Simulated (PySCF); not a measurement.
# C5H2F2: core binding energies at several levels of theory, part 3 of 4

PySCF 2.14.0. Atoms count from 0. The steps go on from the part before.

### Step 6. Core holes by ΔSCF: HF, X2C

What the job is given:

```
{"job": {"kind": "xps", "xc": "HF"}, "charge": 0, "multiplicity": 1}
C      2.179120     0.796702    -0.128272
C      1.113425     0.234691    -0.239691
C     -0.174367    -0.424699    -0.347662
F     -0.150053    -1.363813    -1.346791
C     -1.476287     0.288730    -0.086845
C     -1.093526    -0.616864     0.760823
F     -1.322398    -1.275248     1.855674
H      3.126764     1.294665    -0.034218
H     -2.150875     1.050176    -0.467613
```

With the program's defaults for keys left out, this is: delta-SCF UKS HF, pcX-2 on the ionised atom, pcseg-1 elsewhere, spin-free X2C.

Standard output:

```text
ground state, core basis on atom 0 (C), 139 functions
  cycle   1  E = -389.18490106  |g| = 7.63e-01
  cycle   2  E = -389.29504776  |g| = 4.65e-01
  cycle   3  E = -389.33654050  |g| = 9.39e-02
  cycle   4  E = -389.33917311  |g| = 3.35e-02
  cycle   5  E = -389.33950457  |g| = 1.00e-02
  cycle   6  E = -389.33953897  |g| = 3.03e-03
  cycle   7  E = -389.33954390  |g| = 9.96e-04
  cycle   8  E = -389.33954455  |g| = 2.85e-04
  E(ground) = -389.33954455 Eh
hole in C 1s of atom 0
  cycle   1  E = -378.08176755  |g| = 1.49e+00
  cycle   2  E = -378.33029671  |g| = 9.50e-01
  cycle   3  E = -378.62783244  |g| = 2.04e-01
  cycle   4  E = -378.64575895  |g| = 5.86e-02
  cycle   5  E = -378.64819103  |g| = 2.80e-02
  cycle   6  E = -378.64995344  |g| = 2.51e-02
  cycle   7  E = -378.65259521  |g| = 2.22e-02
  cycle   8  E = -378.65725691  |g| = 1.62e-02
  cycle   9  E = -378.65896822  |g| = 7.77e-03
  cycle  10  E = -378.65894649  |g| = 4.74e-03
  cycle  11  E = -378.65902340  |g| = 1.02e-03
  cycle  12  E = -378.65902436  |g| = 7.01e-04
  cycle  13  E = -378.65902611  |g| = 2.30e-04
  E(ion) = -378.65902611 Eh   <S^2> = 1.1679   hole on atom = 1.000   binding energy = 290.632 eV
ground state, core basis on atom 1 (C), 139 functions
  cycle   1  E = -389.34174494  |g| = 2.82e-02
  cycle   2  E = -389.34183296  |g| = 9.70e-03
  cycle   3  E = -389.34184950  |g| = 5.95e-03
  cycle   4  E = -389.34185766  |g| = 3.96e-04
  E(ground) = -389.34185766 Eh
hole in C 1s of atom 1
  cycle   1  E = -378.08171625  |g| = 1.50e+00
  cycle   2  E = -378.29125460  |g| = 9.90e-01
  cycle   3  E = -378.61454997  |g| = 2.29e-01
  cycle   4  E = -378.63655985  |g| = 5.49e-02
  cycle   5  E = -378.63892989  |g| = 2.86e-02
  cycle   6  E = -378.64079181  |g| = 2.67e-02
  cycle   7  E = -378.64373577  |g| = 2.47e-02
  cycle   8  E = -378.64944946  |g| = 1.95e-02
  cycle   9  E = -378.65218114  |g| = 1.47e-02
  cycle  10  E = -378.65195057  |g| = 1.17e-02
  cycle  11  E = -378.65262090  |g| = 2.14e-03
  cycle  12  E = -378.65264019  |g| = 7.04e-04
  cycle  13  E = -378.65264054  |g| = 5.64e-04
  cycle  14  E = -378.65264160  |g| = 2.26e-04
  E(ion) = -378.65264160 Eh   <S^2> = 1.2558   hole on atom = 1.000   binding energy = 290.868 eV
ground state, core basis on atom 2 (C), 139 functions
  cycle   1  E = -389.34693601  |g| = 3.86e-02
  cycle   2  E = -389.34718400  |g| = 9.26e-03
  cycle   3  E = -389.34720340  |g| = 4.65e-03
  cycle   4  E = -389.34720822  |g| = 1.09e-03
  cycle   5  E = -389.34720860  |g| = 4.43e-04
  E(ground) = -389.34720860 Eh
hole in C 1s of atom 2
  cycle   1  E = -377.95603996  |g| = 1.50e+00
  cycle   2  E = -378.19601026  |g| = 9.55e-01
  cycle   3  E = -378.49104353  |g| = 1.94e-01
  cycle   4  E = -378.50609680  |g| = 6.19e-02
  cycle   5  E = -378.50819691  |g| = 2.28e-02
  cycle   6  E = -378.50893855  |g| = 1.43e-02
  cycle   7  E = -378.50942880  |g| = 9.09e-03
  cycle   8  E = -378.50970281  |g| = 5.35e-03
  cycle   9  E = -378.50980519  |g| = 3.72e-03
  cycle  10  E = -378.50986343  |g| = 3.26e-03
  cycle  11  E = -378.50992848  |g| = 2.98e-03
  cycle  12  E = -378.51001541  |g| = 2.67e-03
  cycle  13  E = -378.51013648  |g| = 2.17e-03
  cycle  14  E = -378.51024248  |g| = 1.39e-03
  cycle  15  E = -378.51028098  |g| = 6.52e-04
  cycle  16  E = -378.51028400  |g| = 3.48e-04
  E(ion) = -378.51028400 Eh   <S^2> = 0.8708   hole on atom = 1.000   binding energy = 294.888 eV
ground state, core basis on atom 3 (F), 139 functions
  cycle   1  E = -389.39075075  |g| = 4.11e-02
  cycle   2  E = -389.39088708  |g| = 1.12e-02
  cycle   3  E = -389.39090471  |g| = 6.05e-03
  cycle   4  E = -389.39091084  |g| = 9.73e-04
  cycle   5  E = -389.39091125  |g| = 5.41e-04
  cycle   6  E = -389.39091134  |g| = 1.31e-04
  E(ground) = -389.39091134 Eh
hole in F 1s of atom 3
  cycle   1  E = -363.07207528  |g| = 2.56e+00
  cycle   2  E = -363.72587359  |g| = 1.20e+00
  cycle   3  E = -363.97218609  |g| = 9.82e-02
  cycle   4  E = -363.97484328  |g| = 3.71e-02
  cycle   5  E = -363.97545983  |g| = 1.45e-02
  cycle   6  E = -363.97560659  |g| = 5.62e-03
  cycle   7  E = -363.97563353  |g| = 1.95e-03
  cycle   8  E = -363.97563849  |g| = 8.15e-04
  cycle   9  E = -363.97564008  |g| = 4.77e-04
  E(ion) = -363.97564008 Eh   <S^2> = 0.7623   hole on atom = 1.000   binding energy = 691.585 eV
ground state, core basis on atom 4 (C), 139 functions
  cycle   1  E = -389.34115471  |g| = 6.03e-02
  cycle   2  E = -389.34156264  |g| = 3.48e-02
  cycle   3  E = -389.34175081  |g| = 4.13e-03
  cycle   4  E = -389.34175623  |g| = 1.30e-03
  cycle   5  E = -389.34175676  |g| = 5.54e-04
  cycle   6  E = -389.34175691  |g| = 1.10e-04
  E(ground) = -389.34175691 Eh
hole in C 1s of atom 4
  cycle   1  E = -378.04919219  |g| = 1.50e+00
  cycle   2  E = -378.32904136  |g| = 9.20e-01
  cycle   3  E = -378.60804531  |g| = 1.53e-01
  cycle   4  E = -378.61839359  |g| = 4.14e-02
  cycle   5  E = -378.61972263  |g| = 2.27e-02
  cycle   6  E = -378.62090181  |g| = 1.63e-02
  cycle   7  E = -378.62173878  |g| = 1.18e-02
  cycle   8  E = -378.62244642  |g| = 8.13e-03
  cycle   9  E = -378.62279142  |g| = 5.02e-03
  cycle  10  E = -378.62293144  |g| = 2.84e-03
  cycle  11  E = -378.62297124  |g| = 1.68e-03
  cycle  12  E = -378.62298310  |g| = 1.32e-03
  cycle  13  E = -378.62299152  |g| = 1.18e-03
  cycle  14  E = -378.62300274  |g| = 1.07e-03
  cycle  15  E = -378.62301484  |g| = 9.66e-04
  cycle  16  E = -378.62303184  |g| = 7.85e-04
  cycle  17  E = -378.62305274  |g| = 3.92e-04
  cycle  18  E = -378.62305566  |g| = 1.95e-04
  E(ion) = -378.62305566 Eh   <S^2> = 0.9151   hole on atom = 1.000   binding energy = 291.671 eV
ground state, core basis on atom 5 (C), 139 functions
  cycle   1  E = -389.34756604  |g| = 3.72e-02
  cycle   2  E = -389.34778266  |g| = 1.09e-02
  cycle   3  E = -389.34780681  |g| = 5.44e-03
  cycle   4  E = -389.34781374  |g| = 6.02e-04
  cycle   5  E = -389.34781393  |g| = 3.27e-04
  E(ground) = -389.34781393 Eh
hole in C 1s of atom 5
  cycle   1  E = -377.97028917  |g| = 1.50e+00
  cycle   2  E = -378.21977132  |g| = 9.80e-01
  cycle   3  E = -378.52366358  |g| = 1.65e-01
  cycle   4  E = -378.53632137  |g| = 4.39e-02
  cycle   5  E = -378.53816879  |g| = 2.61e-02
  cycle   6  E = -378.53988994  |g| = 1.98e-02
  cycle   7  E = -378.54135832  |g| = 1.59e-02
  cycle   8  E = -378.54267864  |g| = 1.23e-02
  cycle   9  E = -378.54366115  |g| = 7.82e-03
  cycle  10  E = -378.54410542  |g| = 4.04e-03
  cycle  11  E = -378.54417972  |g| = 2.00e-03
  cycle  12  E = -378.54419476  |g| = 1.40e-03
  cycle  13  E = -378.54420260  |g| = 1.20e-03
  cycle  14  E = -378.54421123  |g| = 1.10e-03
  cycle  15  E = -378.54421934  |g| = 1.03e-03
  cycle  16  E = -378.54422944  |g| = 9.16e-04
  cycle  17  E = -378.54425305  |g| = 6.09e-04
  cycle  18  E = -378.54426440  |g| = 2.82e-04
  E(ion) = -378.54426440 Eh   <S^2> = 1.0249   hole on atom = 1.000   binding energy = 293.980 eV
ground state, core basis on atom 6 (F), 139 functions
  cycle   1  E = -389.39199260  |g| = 4.31e-02
  cycle   2  E = -389.39216709  |g| = 1.15e-02
  cycle   3  E = -389.39218909  |g| = 6.11e-03
  cycle   4  E = -389.39219525  |g| = 9.70e-04
  cycle   5  E = -389.39219575  |g| = 3.57e-04
  E(ground) = -389.39219575 Eh
hole in F 1s of atom 6
  cycle   1  E = -363.00250367  |g| = 2.56e+00
  cycle   2  E = -363.63780699  |g| = 1.21e+00
  cycle   3  E = -363.89595055  |g| = 1.29e-01
  cycle   4  E = -363.90099895  |g| = 5.98e-02
  cycle   5  E = -363.90260671  |g| = 1.38e-02
  cycle   6  E = -363.90279995  |g| = 6.24e-03
  cycle   7  E = -363.90284009  |g| = 3.27e-03
  cycle   8  E = -363.90285759  |g| = 2.03e-03
  cycle   9  E = -363.90286928  |g| = 1.72e-03
  cycle  10  E = -363.90288299  |g| = 1.58e-03
  cycle  11  E = -363.90290547  |g| = 1.42e-03
  cycle  12  E = -363.90293664  |g| = 1.20e-03
  cycle  13  E = -363.90297039  |g| = 9.08e-04
  cycle  14  E = -363.90298838  |g| = 6.42e-04
  cycle  15  E = -363.90299745  |g| = 3.72e-04
  E(ion) = -363.90299745 Eh   <S^2> = 0.7813   hole on atom = 1.000   binding energy = 693.596 eV
```

Wall time 29 s (1 thread of Arm Neoverse V1, shared host); peak memory 0.52 GiB.

The holes in one table. −ε is the ground-state orbital energy:

```tsv
hole	stands for	environment	ΔSCF (eV)	−ε (eV)	⟨S²⟩
C1s on C0	C0	terminal alkyne carbon	290.63 (doubtful)	306.3	1.168
C1s on C1	C1	alkyne carbon	290.87 (doubtful)	306.4	1.256
C1s on C2	C2	three-membered-ring carbon bearing a halogen	294.89 (doubtful)	310.0	0.871
F1s on F3	F3	fluorine on an sp3 carbon	691.58	716.2	0.762
C1s on C4	C4	alkene CH	291.67 (doubtful)	307.3	0.915
C1s on C5	C5	fully substituted alkene carbon bonded to F	293.98 (doubtful)	309.6	1.025
F1s on F6	F6	vinylic fluorine	693.60	718.1	0.781
```

Doubtful: the ion did not converge, its hole moved, or its ⟨S²⟩ is well above 0.75.

### Step 7. X-ray photoelectron lines: SCAN, X2C

The job, as its differences from that of step 6:

```diff
@@ -1,2 +1,2 @@
-{"job": {"kind": "xps", "xc": "HF"}, "charge": 0, "multiplicity": 1}
+{"job": {"kind": "xps", "basis": "pcX-1"}, "charge": 0, "multiplicity": 1}
 C      2.179120     0.796702    -0.128272
```

Level: delta-SCF UKS SCAN, pcX-1 on the ionised atom, pcseg-1 elsewhere, spin-free X2C.

Standard output:

```text
ground state, core basis on atom 0 (C), 118 functions
  cycle   1  E = -391.17656964  |g| = 6.26e-01
  cycle   2  E = -391.07446681  |g| = 9.82e-01
  cycle   3  E = -391.24210496  |g| = 2.06e-01
  cycle   4  E = -391.25043434  |g| = 9.51e-02
  cycle   5  E = -391.25248675  |g| = 3.51e-02
  cycle   6  E = -391.25276809  |g| = 8.89e-03
  cycle   7  E = -391.25278391  |g| = 4.14e-03
  cycle   8  E = -391.25278729  |g| = 1.36e-03
  cycle   9  E = -391.25278930  |g| = 3.09e-04
  E(ground) = -391.25551894 Eh
hole in C 1s of atom 0
  cycle   1  E = -379.99439631  |g| = 1.50e+00
  cycle   2  E = -377.47840790  |g| = 2.43e+00
  cycle   3  E = -380.31972683  |g| = 6.48e-01
  cycle   4  E = -380.45862969  |g| = 4.76e-01
  cycle   5  E = -380.52193083  |g| = 2.97e-01
  cycle   6  E = -380.56340594  |g| = 3.91e-02
  cycle   7  E = -380.56416464  |g| = 2.53e-02
  cycle   8  E = -380.56452110  |g| = 1.02e-02
  cycle   9  E = -380.56475994  |g| = 7.42e-03
  cycle  10  E = -380.56483690  |g| = 6.82e-03
  cycle  11  E = -380.56489526  |g| = 2.13e-03
  cycle  12  E = -380.56490078  |g| = 1.88e-03
  cycle  13  E = -380.56490266  |g| = 6.10e-04
  cycle  14  E = -380.56490198  |g| = 2.43e-04
  E(ion) = -380.56737284 Eh   <S^2> = 0.8369   hole on atom = 1.000   binding energy = 290.839 eV
ground state, core basis on atom 1 (C), 118 functions
  cycle   1  E = -391.25093472  |g| = 6.38e-02
  cycle   2  E = -391.24369138  |g| = 1.77e-01
  cycle   3  E = -391.25188109  |g| = 9.56e-03
  cycle   4  E = -391.25189737  |g| = 5.44e-03
  cycle   5  E = -391.25190433  |g| = 1.61e-03
  cycle   6  E = -391.25190497  |g| = 4.82e-04
  E(ground) = -391.25493968 Eh
hole in C 1s of atom 1
  cycle   1  E = -379.98775388  |g| = 1.51e+00
  cycle   2  E = -378.86884180  |g| = 2.05e+00
  cycle   3  E = -380.26015311  |g| = 8.08e-01
  cycle   4  E = -380.47640203  |g| = 3.55e-01
  cycle   5  E = -380.53204745  |g| = 1.58e-01
  cycle   6  E = -380.54840218  |g| = 3.45e-02
  cycle   7  E = -380.54923419  |g| = 1.66e-02
  cycle   8  E = -380.54961916  |g| = 1.05e-02
  cycle   9  E = -380.54990561  |g| = 9.20e-03
  cycle  10  E = -380.55005177  |g| = 5.81e-03
  cycle  11  E = -380.55010150  |g| = 2.94e-03
  cycle  12  E = -380.55010747  |g| = 2.30e-03
  cycle  13  E = -380.55010932  |g| = 3.88e-04
  E(ion) = -380.55248997 Eh   <S^2> = 0.8618   hole on atom = 1.000   binding energy = 291.228 eV
ground state, core basis on atom 2 (C), 118 functions
  cycle   1  E = -391.25117727  |g| = 4.61e-02
  cycle   2  E = -391.24930068  |g| = 9.60e-02
  cycle   3  E = -391.25149918  |g| = 2.33e-02
  cycle   4  E = -391.25163042  |g| = 6.49e-03
  cycle   5  E = -391.25163696  |g| = 2.69e-03
  cycle   6  E = -391.25163916  |g| = 3.95e-04
  E(ground) = -391.25313353 Eh
hole in C 1s of atom 2
  cycle   1  E = -379.86510718  |g| = 1.51e+00
  cycle   2  E = -378.12932676  |g| = 2.43e+00
  cycle   3  E = -380.18316324  |g| = 7.11e-01
  cycle   4  E = -380.26133938  |g| = 5.53e-01
  cycle   5  E = -380.41078153  |g| = 1.51e-01
  cycle   6  E = -380.42004970  |g| = 7.80e-02
  cycle   7  E = -380.42228159  |g| = 1.51e-02
  cycle   8  E = -380.42239869  |g| = 5.54e-03
  cycle   9  E = -380.42243128  |g| = 5.00e-03
  cycle  10  E = -380.42245192  |g| = 2.51e-03
  cycle  11  E = -380.42246683  |g| = 1.72e-03
  cycle  12  E = -380.42247354  |g| = 1.44e-03
  cycle  13  E = -380.42247902  |g| = 9.38e-04
  cycle  14  E = -380.42248265  |g| = 6.75e-04
  cycle  15  E = -380.42248412  |g| = 7.60e-04
  cycle  16  E = -380.42248540  |g| = 2.69e-04
  E(ion) = -380.42498490 Eh   <S^2> = 0.7815   hole on atom = 1.000   binding energy = 294.649 eV
ground state, core basis on atom 3 (F), 118 functions
  cycle   1  E = -391.24684580  |g| = 3.84e-02
  cycle   2  E = -391.24667496  |g| = 3.93e-02
  cycle   3  E = -391.24692597  |g| = 1.82e-02
  cycle   4  E = -391.24695360  |g| = 1.24e-02
  cycle   5  E = -391.24699234  |g| = 2.27e-03
  cycle   6  E = -391.24699276  |g| = 4.78e-04
  E(ground) = -391.25127228 Eh
hole in F 1s of atom 3
  cycle   1  E = -364.90456033  |g| = 2.57e+00
  cycle   2  E = -364.45165885  |g| = 2.30e+00
  cycle   3  E = -365.45777302  |g| = 8.18e-01
  cycle   4  E = -365.55252068  |g| = 6.70e-01
  cycle   5  E = -365.76964320  |g| = 1.99e-01
  cycle   6  E = -365.79001887  |g| = 5.49e-02
  cycle   7  E = -365.79150470  |g| = 1.50e-02
  cycle   8  E = -365.79161751  |g| = 5.56e-03
  cycle   9  E = -365.79162853  |g| = 2.65e-03
  cycle  10  E = -365.79163167  |g| = 9.60e-04
  cycle  11  E = -365.79163236  |g| = 5.68e-04
  cycle  12  E = -365.79163240  |g| = 3.65e-04
  E(ion) = -365.80196779 Eh   <S^2> = 0.7573   hole on atom = 1.000   binding energy = 692.511 eV
ground state, core basis on atom 4 (C), 118 functions
  cycle   1  E = -391.25163020  |g| = 4.22e-02
  cycle   2  E = -391.25070575  |g| = 7.47e-02
  cycle   3  E = -391.25191559  |g| = 1.35e-02
  cycle   4  E = -391.25195538  |g| = 5.16e-03
  cycle   5  E = -391.25195914  |g| = 2.10e-03
  cycle   6  E = -391.25195917  |g| = 7.58e-04
  cycle   7  E = -391.25196056  |g| = 2.11e-04
  E(ground) = -391.25471291 Eh
hole in C 1s of atom 4
  cycle   1  E = -379.95648562  |g| = 1.51e+00
  cycle   2  E = -377.62740197  |g| = 2.44e+00
  cycle   3  E = -380.19857429  |g| = 7.56e-01
  cycle   4  E = -380.38124640  |g| = 5.44e-01
  cycle   5  E = -380.47521341  |g| = 3.22e-01
  cycle   6  E = -380.52370693  |g| = 1.20e-01
  cycle   7  E = -380.53065574  |g| = 2.20e-02
  cycle   8  E = -380.53089612  |g| = 8.65e-03
  cycle   9  E = -380.53093793  |g| = 6.01e-03
  cycle  10  E = -380.53096435  |g| = 2.44e-03
  cycle  11  E = -380.53097483  |g| = 1.41e-03
  cycle  12  E = -380.53097860  |g| = 1.02e-03
  cycle  13  E = -380.53098088  |g| = 5.60e-04
  cycle  14  E = -380.53098037  |g| = 3.27e-04
  E(ion) = -380.53372784 Eh   <S^2> = 0.7895   hole on atom = 1.000   binding energy = 291.733 eV
ground state, core basis on atom 5 (C), 118 functions
  cycle   1  E = -391.25039404  |g| = 4.90e-02
  cycle   2  E = -391.24834999  |g| = 1.01e-01
  cycle   3  E = -391.25088690  |g| = 1.03e-02
  cycle   4  E = -391.25090210  |g| = 6.88e-03
  cycle   5  E = -391.25091138  |g| = 1.22e-03
  cycle   6  E = -391.25091139  |g| = 9.44e-04
  cycle   7  E = -391.25091128  |g| = 1.43e-04
  E(ground) = -391.25333782 Eh
hole in C 1s of atom 5
  cycle   1  E = -379.87507106  |g| = 1.51e+00
  cycle   2  E = -373.85311476  |g| = 3.19e+00
  cycle   3  E = -377.81570874  |g| = 2.39e+00
  cycle   4  E = -380.35261383  |g| = 4.09e-01
  cycle   5  E = -380.22312683  |g| = 7.20e-01
  cycle   6  E = -380.43834566  |g| = 1.01e-01
  cycle   7  E = -380.43863774  |g| = 9.93e-02
  cycle   8  E = -380.44329495  |g| = 3.87e-02
  cycle   9  E = -380.44409344  |g| = 1.04e-02
  cycle  10  E = -380.44424590  |g| = 6.40e-03
  cycle  11  E = -380.44435282  |g| = 5.28e-03
  cycle  12  E = -380.44439459  |g| = 3.38e-03
  cycle  13  E = -380.44441327  |g| = 1.08e-03
  cycle  14  E = -380.44441476  |g| = 5.58e-04
  cycle  15  E = -380.44441521  |g| = 4.09e-04
  E(ion) = -380.44738475 Eh   <S^2> = 0.8254   hole on atom = 1.000   binding energy = 294.045 eV
ground state, core basis on atom 6 (F), 118 functions
  cycle   1  E = -391.24778378  |g| = 4.45e-02
  cycle   2  E = -391.24710341  |g| = 6.34e-02
  cycle   3  E = -391.24799588  |g| = 1.61e-02
  cycle   4  E = -391.24802360  |g| = 1.29e-02
  cycle   5  E = -391.24806213  |g| = 2.30e-03
  cycle   6  E = -391.24806244  |g| = 1.13e-03
  cycle   7  E = -391.24806217  |g| = 2.63e-04
  E(ground) = -391.25227715 Eh
hole in F 1s of atom 6
  cycle   1  E = -364.83075424  |g| = 2.57e+00
  cycle   2  E = -363.28293318  |g| = 2.64e+00
  cycle   3  E = -364.77051376  |g| = 1.23e+00
  cycle   4  E = -365.56350514  |g| = 5.66e-01
  cycle   5  E = -365.67138938  |g| = 3.06e-01
  cycle   6  E = -365.70700366  |g| = 1.65e-01
  cycle   7  E = -365.71972720  |g| = 5.87e-02
  cycle   8  E = -365.72167163  |g| = 6.98e-03
  cycle   9  E = -365.72170493  |g| = 2.66e-03
  cycle  10  E = -365.72171561  |g| = 1.83e-03
  cycle  11  E = -365.72172312  |g| = 1.52e-03
  cycle  12  E = -365.72173327  |g| = 1.37e-03
  cycle  13  E = -365.72175587  |g| = 1.06e-03
  cycle  14  E = -365.72176475  |g| = 8.61e-04
  cycle  15  E = -365.72176788  |g| = 5.15e-04
  cycle  16  E = -365.72176849  |g| = 4.14e-04
  E(ion) = -365.73147179 Eh   <S^2> = 0.7669   hole on atom = 1.000   binding energy = 694.456 eV
```

Run time: 29 s. Hardware: 1 thread of Arm Neoverse V1, shared host; peak memory 0.52 GiB.

The holes in one table. −ε is the ground-state orbital energy:

```tsv
hole	stands for	environment	ΔSCF (eV)	−ε (eV)	⟨S²⟩
C1s on C0	C0	terminal alkyne carbon	290.84	274.0	0.837
C1s on C1	C1	alkyne carbon	291.23 (doubtful)	274.1	0.862
C1s on C2	C2	three-membered-ring carbon bearing a halogen	294.65	277.5	0.782
F1s on F3	F3	fluorine on an sp3 carbon	692.51	666.3	0.757
C1s on C4	C4	alkene CH	291.73	275.0	0.789
C1s on C5	C5	fully substituted alkene carbon bonded to F	294.04	277.2	0.825
F1s on F6	F6	vinylic fluorine	694.46	668.3	0.767
```

Doubtful: the ion did not converge, its hole moved, or its ⟨S²⟩ is well above 0.75. Rows just under that mark are hardly safer.

(Part 3 of 4 ends here.)
